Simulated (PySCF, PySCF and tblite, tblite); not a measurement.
# C4H9FGe: a scan of pseudorotation, part 4 of 4

PySCF and tblite. Atoms count from 0. Earlier steps stand in the parts before.

## (17) Couplings, coordinate held at 216.4: B3LYP/pcseg-1+pcJ-1

The job: settings as JSON, then the geometry in Å.

```
{"job": {"kind": "j", "xc": "B3LYP", "basis": {"default": "pcseg-1", "H": "pcJ-1", "F": "pcJ-1"}, "nuclei": ["H", "F"], "every": 4, "pop": false}, "charge": 0, "multiplicity": 1}
F      1.015591    -0.681906    -1.707308
C      0.222291    -1.090458    -0.632400
C     -1.084892    -0.285353    -0.723192
C     -1.091673     0.915883     0.230584
Ge     0.817263     1.189718     0.669594
C      1.035775    -0.772012     0.609096
H      0.054702    -2.162095    -0.787830
H     -1.172766     0.052149    -1.755949
H     -1.932252    -0.942404    -0.518486
H     -1.610338     1.761424    -0.215282
H     -1.618451     0.663295     1.152796
H      1.090537     1.822865     2.007674
H      1.618566     1.908401    -0.370534
H      2.044298    -1.160011     0.493425
H      0.585114    -1.239558     1.483865
```

Log:

```text
coarse grid: 55688 points
cycle   1  E = -2334.3984229621  dE = -9.613e-02  |g| = 6.251e-01  |ddm| = 3.384e+00
cycle   2  E = -2334.3272149979  dE =  7.121e-02  |g| = 8.989e-01  |ddm| = 1.263e+00
cycle   3  E = -2334.4759929873  dE = -1.488e-01  |g| = 6.623e-02  |ddm| = 7.444e-01
cycle   4  E = -2334.4765235708  dE = -5.306e-04  |g| = 3.485e-02  |ddm| = 7.967e-02
cycle   5  E = -2334.4767719739  dE = -2.484e-04  |g| = 7.970e-03  |ddm| = 3.526e-02
cycle   6  E = -2334.4767869759  dE = -1.500e-05  |g| = 2.089e-03  |ddm| = 1.003e-02
cycle   7  E = -2334.4767881345  dE = -1.159e-06  |g| = 3.465e-04  |ddm| = 2.756e-03
final grid: 117824 points
cycle   8  E = -2334.4768143409  dE = -8.003e-08  |g| = 4.517e-04  |ddm| = 2.731e-03
cycle   9  E = -2334.4768142958  dE =  4.504e-08  |g| = 6.394e-04  |ddm| = 9.770e-04
cycle  10  E = -2334.4768143895  dE = -9.366e-08  |g| = 4.080e-05  |ddm| = 5.505e-04
cycle  11  E = -2334.4768143898  dE = -3.383e-10  |g| = 1.137e-05  |ddm| = 4.729e-05
converged SCF energy = -2334.4768143898

Indirect spin-spin couplings (Hz)
  i      j    bonds     total        FC       PSO       DSO        SD
  0 F    6 H    2     57.685    53.638     8.205    -0.456    -3.702
  0 F    7 H    3     41.506    41.158     0.111     1.248    -1.011
  0 F    8 H    3     33.824    34.761     0.816    -1.420    -0.334
  0 F   10 H    4      0.569     0.950     1.232    -1.492    -0.121
  0 F   11 H    4      3.743     6.320     0.578    -3.046    -0.108
  0 F   12 H    4      7.077     6.891    -1.236     1.288     0.134
  0 F   13 H    3     13.928    12.618     1.139     0.745    -0.575
  0 F   14 H    3     55.014    56.700     0.146    -1.715    -0.117
  6 H    7 H    3      0.131     0.296     0.802    -0.967         -
  6 H    8 H    3      6.858     6.423    -0.385     0.820         -
  6 H    9 H    4     -0.794    -0.294     1.244    -1.744         -
  6 H   10 H    4     -0.303    -0.115     0.692    -0.880         -
  6 H   12 H    4     -0.859     0.079     1.049    -1.987         -
  6 H   13 H    3      2.666     2.467     0.343    -0.144         -
  6 H   14 H    3      3.577     3.196     0.101     0.279         -
  7 H    8 H    2    -16.043   -16.036     1.668    -1.675         -
  7 H    9 H    3     11.416    10.731    -0.259     0.944         -
  7 H   10 H    3     11.151    11.611     1.554    -2.014         -
  7 H   11 H    4     -2.678    -0.396     0.715    -2.997         -
  7 H   13 H    4      1.315     1.810     1.281    -1.776         -
  7 H   14 H    4     -0.211     0.290     1.239    -1.740         -
  8 H    9 H    3      0.813     0.901     0.907    -0.995         -
  8 H   10 H    3     13.781    13.120    -0.224     0.886         -
  8 H   11 H    4      0.677     2.203     0.690    -2.217         -
  8 H   12 H    4     -1.431    -0.157     0.924    -2.199         -
  8 H   13 H    4     -0.924    -0.476     1.177    -1.625         -
  8 H   14 H    4      0.654     0.394     0.011     0.249         -
  9 H   10 H    2    -14.314   -14.937     2.011    -1.387         -
  9 H   11 H    3     -1.890    -0.303     0.457    -2.043         -
  9 H   12 H    3      0.450     1.141     0.113    -0.804         -
  9 H   14 H    4     -0.846    -0.093     0.960    -1.713         -
 10 H   11 H    3      1.230     1.650    -0.034    -0.385         -
 10 H   12 H    3      6.228     9.516     0.857    -4.146         -
 10 H   13 H    4     -1.035    -0.234     0.941    -1.742         -
 10 H   14 H    4      0.874     0.172    -0.606     1.308         -
 11 H   12 H    2     18.295    22.233     0.500    -4.438         -
 11 H   13 H    3     -1.807    -0.343     0.395    -1.859         -
 11 H   14 H    3      0.848     1.441     0.039    -0.632         -
 12 H   13 H    3      0.206     0.818     0.102    -0.715         -
 12 H   14 H    3      5.659     8.814     0.906    -4.061         -
 13 H   14 H    2    -14.198   -14.786     1.939    -1.351         -
```

Wall time 35 s (1 thread of Intel Xeon Platinum 8488C, shared host); peak memory 0.91 GiB.

In short: HOMO -7.81 eV, LUMO 0.85 eV; dipole 1.87 D.

## (18) Couplings, coordinate held at 287.8: B3LYP/pcseg-1+pcJ-1

The job: settings as JSON, then the geometry in Å.

```
{"job": {"kind": "j", "xc": "B3LYP", "basis": {"default": "pcseg-1", "H": "pcJ-1", "F": "pcJ-1"}, "nuclei": ["H", "F"], "every": 4, "pop": false}, "charge": 0, "multiplicity": 1}
F      0.759476    -0.422328    -1.809467
C      0.269546    -1.048981    -0.671084
C     -1.134626    -0.512329    -0.414825
C     -1.031903     0.996500    -0.193663
Ge     0.623278     1.179915     0.880650
C      1.191357    -0.677778     0.479698
H      0.269940    -2.122996    -0.894344
H     -1.786893    -0.748717    -1.257575
H     -1.525076    -1.007558     0.475896
H     -0.911506     1.502167    -1.150921
H     -1.930819     1.386042     0.279308
H      0.403787     1.410577     2.351623
H      1.580202     2.231936     0.400652
H      2.229072    -0.782490     0.171727
H      1.017375    -1.351573     1.317463
```

Log:

```text
coarse grid: 55688 points
cycle   1  E = -2334.4078726102  dE = -9.285e-02  |g| = 6.163e-01  |ddm| = 3.387e+00
cycle   2  E = -2334.3409263678  dE =  6.695e-02  |g| = 8.757e-01  |ddm| = 1.255e+00
cycle   3  E = -2334.4835246071  dE = -1.426e-01  |g| = 6.712e-02  |ddm| = 7.492e-01
cycle   4  E = -2334.4840918652  dE = -5.673e-04  |g| = 3.389e-02  |ddm| = 8.147e-02
cycle   5  E = -2334.4843255686  dE = -2.337e-04  |g| = 7.901e-03  |ddm| = 3.490e-02
cycle   6  E = -2334.4843400699  dE = -1.450e-05  |g| = 2.072e-03  |ddm| = 9.628e-03
cycle   7  E = -2334.4843412217  dE = -1.152e-06  |g| = 3.327e-04  |ddm| = 2.705e-03
final grid: 117824 points
cycle   8  E = -2334.4844004198  dE = -4.149e-08  |g| = 4.534e-04  |ddm| = 2.108e-03
cycle   9  E = -2334.4844003766  dE =  4.317e-08  |g| = 6.488e-04  |ddm| = 8.750e-04
cycle  10  E = -2334.4844004648  dE = -8.817e-08  |g| = 4.537e-05  |ddm| = 5.035e-04
cycle  11  E = -2334.4844004652  dE = -4.134e-10  |g| = 8.751e-06  |ddm| = 4.953e-05
converged SCF energy = -2334.4844004652

Indirect spin-spin couplings (Hz)
  i      j    bonds     total        FC       PSO       DSO        SD
  0 F    6 H    2     57.949    53.663     8.299    -0.519    -3.494
  0 F    7 H    3      8.129     6.373     1.900     0.205    -0.350
  0 F    8 H    3     38.665    40.381     0.229    -1.777    -0.168
  0 F    9 H    4      1.907     1.580    -1.075     1.477    -0.076
  0 F   10 H    4      2.573     2.926     1.167    -1.325    -0.195
  0 F   11 H    4     -1.400     0.799     0.884    -2.975    -0.108
  0 F   12 H    4     -0.210     0.118    -0.282    -0.064     0.018
  0 F   13 H    3     17.397    16.275     0.927     0.749    -0.554
  0 F   14 H    3     50.579    52.221     0.191    -1.688    -0.145
  6 H    7 H    3      3.243     3.078     0.097     0.067         -
  6 H    8 H    3      1.704     1.479     0.167     0.058         -
  6 H    9 H    4     -0.868    -0.503     1.210    -1.574         -
  6 H   10 H    4     -0.235     0.256     1.255    -1.745         -
  6 H   12 H    4     -0.554     0.775     0.937    -2.266         -
  6 H   13 H    3      2.188     2.039     0.425    -0.276         -
  6 H   14 H    3      3.963     3.530    -0.011     0.445         -
  7 H    8 H    2    -13.484   -13.495     1.755    -1.744         -
  7 H    9 H    3      8.419     7.918    -0.088     0.589         -
  7 H   10 H    3      1.129     1.030     0.588    -0.490         -
  7 H   11 H    4     -1.350    -0.020     0.827    -2.158         -
  7 H   12 H    4      1.039     2.422     0.794    -2.177         -
  7 H   13 H    4      2.012     2.519     1.347    -1.854         -
  8 H    9 H    3     14.428    14.982     1.727    -2.281         -
  8 H   10 H    3      8.562     7.988     0.069     0.505         -
  8 H   11 H    4     -0.530    -0.151    -0.100    -0.280         -
  8 H   12 H    4     -2.767    -0.148     0.715    -3.334         -
  8 H   13 H    4      0.470     0.913     1.124    -1.567         -
  8 H   14 H    4      1.803     0.998    -0.739     1.544         -
  9 H   10 H    2    -13.957   -14.535     1.950    -1.372         -
  9 H   11 H    3      3.314     6.192     0.751    -3.628         -
  9 H   12 H    3      3.410     3.581    -0.173     0.002         -
  9 H   13 H    4     -0.565     0.086     0.748    -1.400         -
  9 H   14 H    4     -1.291    -0.332     1.091    -2.050         -
 10 H   11 H    3      1.855     2.183     0.005    -0.334         -
 10 H   12 H    3     -0.379     1.705     0.596    -2.680         -
 10 H   13 H    4     -1.719    -0.515     1.110    -2.314         -
 10 H   14 H    4     -0.374     0.276     0.648    -1.299         -
 11 H   12 H    2     14.411    18.119     0.510    -4.217         -
 11 H   13 H    3      0.340     2.325     0.578    -2.564         -
 11 H   14 H    3      4.255     4.301    -0.122     0.076         -
 12 H   13 H    3      2.149     2.373    -0.084    -0.140         -
 12 H   14 H    3      3.015     5.752     0.769    -3.506         -
 13 H   14 H    2    -14.954   -15.542     1.935    -1.348         -
```

Wall time 35 s (1 thread of Intel Xeon Platinum 8488C, shared host); peak memory 0.91 GiB.

This run: HOMO -7.86 eV, LUMO 0.89 eV; dipole 1.70 D.

## (19) The scan in numbers

The job: settings as JSON, then the geometry in Å.

```
{"job": {"smiles": "FC1C[CH2][GeH2][CH2]1", "charge": 0, "mult": 1, "motion": "pseudorotation", "what": "5-membered ring", "atoms": [1, 2, 3, 4, 5], "ring": [1, 2, 3, 4, 5], "study": "scan", "drives": [{"terms": [["phase", [1, 2, 3, 4, 5], 1]], "values": [0, 18, 36, 54, 72, 90, 108, 126, 144, 162, 180, 198, 216, 234, 252, 270, 288, 306, 324, 342], "periodic": true}], "seed": 73, "jobs": [{"kind": "nmr", "xc": "PBE0", "basis": "pcSseg-1", "solvent": "chloroform", "every": 2}, {"kind": "j", "xc": "B3LYP", "basis": {"default": "pcseg-1", "H": "pcJ-1", "F": "pcJ-1"}, "nuclei": ["H", "F"], "every": 4}], "xc": "PBE0", "basis": "pcSseg-1", "kind": "scan"}, "charge": 0, "multiplicity": 1}
F      0.842542    -0.304387    -1.732356
C      0.299867    -1.025493    -0.674353
C     -1.124369    -0.526687    -0.457782
C     -1.072371     0.967500    -0.127513
Ge     0.655473     1.188169     0.825421
C      1.145600    -0.710616     0.545776
H      0.331514    -2.079624    -0.975241
H     -1.726358    -0.714273    -1.348293
H     -1.551431    -1.091842     0.371922
H     -1.064286     1.549562    -1.048140
H     -1.944897     1.272292     0.446868
H      0.553145     1.576839     2.276477
H      1.603804     2.144345     0.167298
H      2.196498    -0.888871     0.331360
H      0.850855    -1.348926     1.376645
```

Log:

```text
coordinate    xTB      DFT (kcal/mol)
   359.80    4.792    4.957
    17.90    5.237        -
    36.10    5.231    5.301
    54.30    4.608        -
    72.50    3.341    2.949
    90.40    1.822        -
   108.00    1.123    0.860
   125.60    1.835        -
   143.60    3.278    3.451
   161.80    4.337        -
   180.00    4.689    5.438
   198.20    4.369        -
   216.40    3.343    4.677
   234.40    2.130        -
   252.40    0.906    2.212
   270.10    0.000        -
   287.80    0.210    0.000
   305.60    1.286        -
   323.60    2.748    2.376
   341.70    3.980        -
```

Shieldings (ppm) of atoms that vary much, hydrogens weighed ten times:

| coordinate (°) | DFT energy (kcal/mol) | F0 | Ge4 | H8 | H14 | H7 |
| --- | --- | --- | --- | --- | --- | --- |
| 359.8 | 4.96 | 350.1 | 1438 | 29.59 | 29.77 | 29.26 |
| 36.1 | 5.30 | 360.3 | 1447 | 29.21 | 29.95 | 29.55 |
| 72.5 | 2.95 | 374.6 | 1461 | 29.27 | 30.02 | 29.96 |
| 108.0 | 0.86 | 376.2 | 1464 | 29.33 | 29.96 | 30.15 |
| 143.6 | 3.45 | 369.5 | 1454 | 29.11 | 29.91 | 30.05 |
| 180.0 | 5.44 | 349.1 | 1461 | 28.86 | 30.28 | 29.86 |
| 216.4 | 4.68 | 341.2 | 1459 | 29.27 | 30.80 | 29.58 |
| 252.4 | 2.21 | 366.1 | 1452 | 30.13 | 30.91 | 29.30 |
| 287.8 | 0.00 | 376.9 | 1461 | 30.49 | 30.70 | 29.20 |
| 323.6 | 2.38 | 360.3 | 1448 | 30.21 | 30.02 | 29.18 |

Couplings (Hz) that vary most:

| coordinate (°) | F0–H14 | F0–H8 | F0–H7 | F0–H13 | H7–H10 | H8–H9 |
| --- | --- | --- | --- | --- | --- | --- |
| 359.8 | 1.1 | 28.9 | 33.0 | 42.8 | 1.0 | 15.5 |
| 72.5 | 2.4 | -1.1 | 21.3 | 18.6 | 7.8 | 2.3 |
| 143.6 | 5.9 | -1.0 | 23.4 | 39.9 | 16.9 | 2.0 |
| 216.4 | 55.0 | 33.8 | 41.5 | 13.9 | 11.2 | 0.8 |
| 287.8 | 50.6 | 38.7 | 8.1 | 17.4 | 1.1 | 14.4 |

## (20) What came out

What follows sums up all 4 parts.

```
                   quantity                        value
energy range along the scan  DFT 5.44, xTB 5.24 kcal/mol
             range of σ(F0)           341.2 to 376.9 ppm
```

**Reading.** The coupling F0–H14 swings from 1.1 to 55.0 Hz along the coordinate. The DFT energy changes by 5.44 kcal/mol over the points computed, against kT of 0.59 kcal/mol at 298 K.
